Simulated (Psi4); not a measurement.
# InSiH3ClO (SMILES [SiH3][O][In][Cl]): UPBE0/def2-SVP (core potential)

Aim: the vertical ionisation energy of InSiH3ClO at UPBE0/def2-SVP (core potential), from 2 runs. 

The calculation is run with Psi4 1.11.

1 further run of the same task is left out (set aside as unsound or not needed). Runs told in other sessions of the task aren't counted.

**1. The molecule**

InSiH3ClO has 7 atoms, charge 0, and is taken as a doublet. As SMILES, `[SiH3][O][In][Cl]`. The shape is that of a PBE0-D4/def2-TZVP optimisation. This is one conformer, not always the lowest.

Bond lengths: Si1–O2 1.634 Å, O2–In3 1.993 Å, In3–Cl4 2.351 Å, Si1–H5 1.491 Å, Si1–H6 1.486 Å, Si1–H7 1.491 Å. Angles: Si1–O2–In3 137.3°, O2–In3–Cl4 115.6°, O2–Si1–H5 111.6°, O2–Si1–H6 108.5°, O2–Si1–H7 111.6°, H5–Si1–H6 108.8°, H5–Si1–H7 107.5°, H6–Si1–H7 108.8°.

**2. Energy and forces at UPBE0/def2-SVP (core potential)**

clh3inosi.xyz

```xyz
7
ClH3InOSi
Si     0.016600     1.144600     0.460800
O      0.203700    -0.441600     0.114500
In    -0.437600    -1.723300    -1.270600
Cl     0.330700    -3.933200    -1.041200
H      0.496200     2.009500    -0.655300
H      0.803700     1.457800     1.681900
H     -1.413400     1.486100     0.709900
```

run_ase.py

```python
import numpy as np
from ase.calculators.psi4 import Psi4
from ase.io import read

mol = read('clh3inosi.xyz')
calc = Psi4(atoms=mol, method='pbe0', basis='def2-SVP', memory='2200MB', num_threads=1, charge=0, multiplicity=2, label='psi4-calc', reference='uks')
calc.psi4.set_options({'puream': True, 'e_convergence': 1e-09, 'd_convergence': 1e-08, 'scf_type': 'pk', 'dft_radial_points': 99, 'dft_spherical_points': 590, 'maxiter': 100})
mol.calc = calc

forces = mol.get_forces()
print(f'energy: {mol.get_potential_energy():.6f} eV')
print('forces / eV A^-1')
print(np.round(forces, 5))
```

Started as:

```
$ python run_ase.py
```

psi4-calc.dat, shortened:

```text
[...]
    !!!  WARNING: ECP capability is in beta. Please check occupations closely.  !!!
[...]
  Running in c1 symmetry.
[...]
  Nuclear repulsion =  283.742748487817153
[...]
  Multiplicity = 2
[...]
  Nalpha       = 32
  Nbeta        = 31
[...]
    Number of basis functions: 91
[...]
   @UKS iter   1: -1015.99946895637027   -1.06546e+00   8.56372e-03 DIIS/ADIIS
[...]
   @UKS iter  14: -1016.27281569922059   -3.97904e-12   2.99683e-09 DIIS
[...]
   @S^2 Observed:                7.540818813E-01
[...]
    Orbital Energies [Eh]
    ---------------------
    Alpha Occupied:
       1A   -101.664478     2A    -66.254271     3A    -19.208471
       4A     -9.514868     5A     -7.255321     6A     -7.247616
       7A     -7.247313     8A     -5.343907     9A     -4.751906
      10A     -3.682558    11A     -3.680491    12A     -3.680390
      13A     -3.150714    14A     -3.145991    15A     -3.142599
      16A     -0.983315    17A     -0.850201    18A     -0.819745
      19A     -0.818262    20A     -0.817640    21A     -0.811320
      22A     -0.786243    23A     -0.548208    24A     -0.460064
      25A     -0.399087    26A     -0.390506    27A     -0.389580
      28A     -0.331265    29A     -0.329332    30A     -0.324999
      31A     -0.311425    32A     -0.255558
[...]
  @UKS Final Energy: -1016.27281569922059
   => Energetics <=
    Nuclear Repulsion Energy =            283.7427484878171526
    One-Electron Energy =               -2042.9451756722041864
    Two-Electron Energy =                 799.9954565256496153
    DFT Exchange-Correlation Energy =     -57.0658450404832038
    Empirical Dispersion Energy =           0.0000000000000000
    VV10 Nonlocal Energy =                  0.0000000000000000
    Total Energy =                      -1016.2728156992205868
  UHF NO Occupations:
  HONO-2 :   30  A 1.9994763
  HONO-1 :   31  A 1.9988134
[...]
 Multipole Moments:
 ------------------------------------------------------------------------------------
     Multipole            Electronic (a.u.)      Nuclear  (a.u.)        Total (a.u.)
 ------------------------------------------------------------------------------------
 L = 1.  Multiply by 2.5417464519 to convert [e a0] to [Debye]
 Dipole X            :        -18.3862990           17.7941357           -0.5921633
 Dipole Y            :        -22.6048304           23.0309262            0.4260958
 Dipole Z            :        -34.3415108           33.6771639           -0.6643469
 Magnitude           :                                                    0.9866974
[...]
  -Total Gradient:
     Atom            X                  Y                   Z
    ------   -----------------  -----------------  -----------------
       1        0.000726062517    -0.010063416737    -0.002812829653
       2       -0.003879850749     0.008944334611    -0.001985925032
       3        0.004830918071    -0.000550427871     0.006538818068
       4       -0.002310653374     0.006639134037    -0.000691618448
       5       -0.000886156954    -0.002300127690     0.001895707509
       6       -0.001267109112    -0.001349591018    -0.002287690959
       7        0.002757062723    -0.001316120618    -0.000696504943
[...]
```

The script printed:

```text
energy: -27654.191894 eV
forces / eV A^-1
[[-0.03734  0.51748  0.14464]
 [ 0.19951 -0.45994  0.10212]
 [-0.24842  0.0283  -0.33624]
 [ 0.11882 -0.3414   0.03556]
 [ 0.04557  0.11828 -0.09748]
 [ 0.06516  0.0694   0.11764]
 [-0.14177  0.06768  0.03582]]
```

Wall time 30 s (1 thread of AMD EPYC 7R43 (Zen 3), shared host); peak memory 1.1 GiB.

**3. The singlet cation, same level**

job.in

```
memory 2.2 GB

molecule {
  1 1
  Si     0.016600     1.144600     0.460800
  O      0.203700    -0.441600     0.114500
  In    -0.437600    -1.723300    -1.270600
  Cl     0.330700    -3.933200    -1.041200
  H      0.496200     2.009500    -0.655300
  H      0.803700     1.457800     1.681900
  H     -1.413400     1.486100     0.709900
  symmetry c1
  no_reorient
  no_com
}

set {
  basis def2-SVP
  puream true
  e_convergence 1e-09
  d_convergence 1e-08
  scf_type pk
  dft_radial_points 99
  dft_spherical_points 590
}

energy_value, wavefunction = gradient('pbe0', return_wfn=True)
oeprop(wavefunction, 'LOWDIN_CHARGES', 'MAYER_INDICES', 'QUADRUPOLE')
print_variables()
```

Started as:

```
$ psi4 -n 1 job.in job.out
```

job.out, shortened:

```text
[...]
  Running in c1 symmetry.
[...]
  Nuclear repulsion =  283.742748487817153
[...]
  Multiplicity = 1
[...]
  Nalpha       = 31
  Nbeta        = 31
[...]
    Number of basis functions: 91
[...]
   @RKS iter   1: -1015.67439035152779   -7.61311e-01   8.00616e-03 DIIS/ADIIS
[...]
   @RKS iter  13: -1015.94296941468326   -4.77485e-12   4.32236e-09 DIIS
[...]
  @RKS Final Energy: -1015.94296941468326
   => Energetics <=
    Nuclear Repulsion Energy =            283.7427484878171526
    One-Electron Energy =               -2029.3036696505496366
    Two-Electron Energy =                 786.4340719227161571
    DFT Exchange-Correlation Energy =     -56.8161201746669420
    Empirical Dispersion Energy =           0.0000000000000000
    VV10 Nonlocal Energy =                  0.0000000000000000
    Total Energy =                      -1015.9429694146832617
[...]
  -Total Gradient:
     Atom            X                  Y                   Z
    ------   -----------------  -----------------  -----------------
       1        0.010147868888    -0.054334113243    -0.006582305409
       2        0.006284422232     0.040922065037     0.024434112178
       3       -0.022824441204     0.014729075324    -0.026248711187
       4        0.010966633842    -0.014498057990     0.009782883702
       5       -0.001475521410     0.003190648101     0.001484538006
       6       -0.003774901179     0.006236795500    -0.002890244892
       7        0.000645073641     0.003758606869    -0.000021429786
[...]
 Multipole Moments:
 ------------------------------------------------------------------------------------
     Multipole            Electronic (a.u.)      Nuclear  (a.u.)        Total (a.u.)
 ------------------------------------------------------------------------------------
 L = 1.  Multiply by 2.5417464519 to convert [e a0] to [Debye]
 Dipole X            :          2.3034810           -3.4377898           -1.1343088
 Dipole Y            :        159.5412205         -161.7769970           -2.2357764
 Dipole Z            :         64.2286503          -66.6682149           -2.4395645
 Magnitude           :                                                    3.4981178
 L = 2.  Multiply by 1.3450342976 to convert [e a0^2] to [Debye ang]
 Quadrupole XX       :        -67.5549676           32.5187818          -35.0361859
 Quadrupole XY       :         27.2742130          -23.7866903            3.4875226
[...]
```

It took 20 s on 1 thread of AMD EPYC 7R43 (Zen 3), shared host; peak memory 1.1 GiB.

**4. Summary of results**

At UPBE0/def2-SVP (core potential):

| quantity | value |
| --- | --- |
| doublet InSiH3ClO: total energy | -1016.27282 Eh |
| doublet InSiH3ClO: dipole moment | 2.51 D |
| doublet InSiH3ClO: HOMO energy (highest over α and β) | -6.95 eV |
| doublet InSiH3ClO: LUMO energy (lowest over α and β) | -4.24 eV |
| doublet InSiH3ClO: ⟨S²⟩ | 0.754 |
| doublet InSiH3ClO: largest force on an atom | 0.539 eV/Å |
| singlet cation: total energy | -1015.94297 Eh |
| singlet cation: HOMO energy | -13.19 eV |
| singlet cation: LUMO energy | -10.92 eV |
| singlet cation: HOMO–LUMO gap | 2.27 eV |
| singlet cation: largest force on an atom | 2.862 eV/Å |
| vertical ionisation energy (to the singlet cation) | 8.976 eV |

The vertical ionisation energy comes to 8.98 eV (207 kcal/mol). The largest force (doublet InSiH3ClO) is 0.54 eV/Å: the shape isn't a stationary point for this species at this level. Only the singlet of the ionised species was computed; a triplet could lie lower.
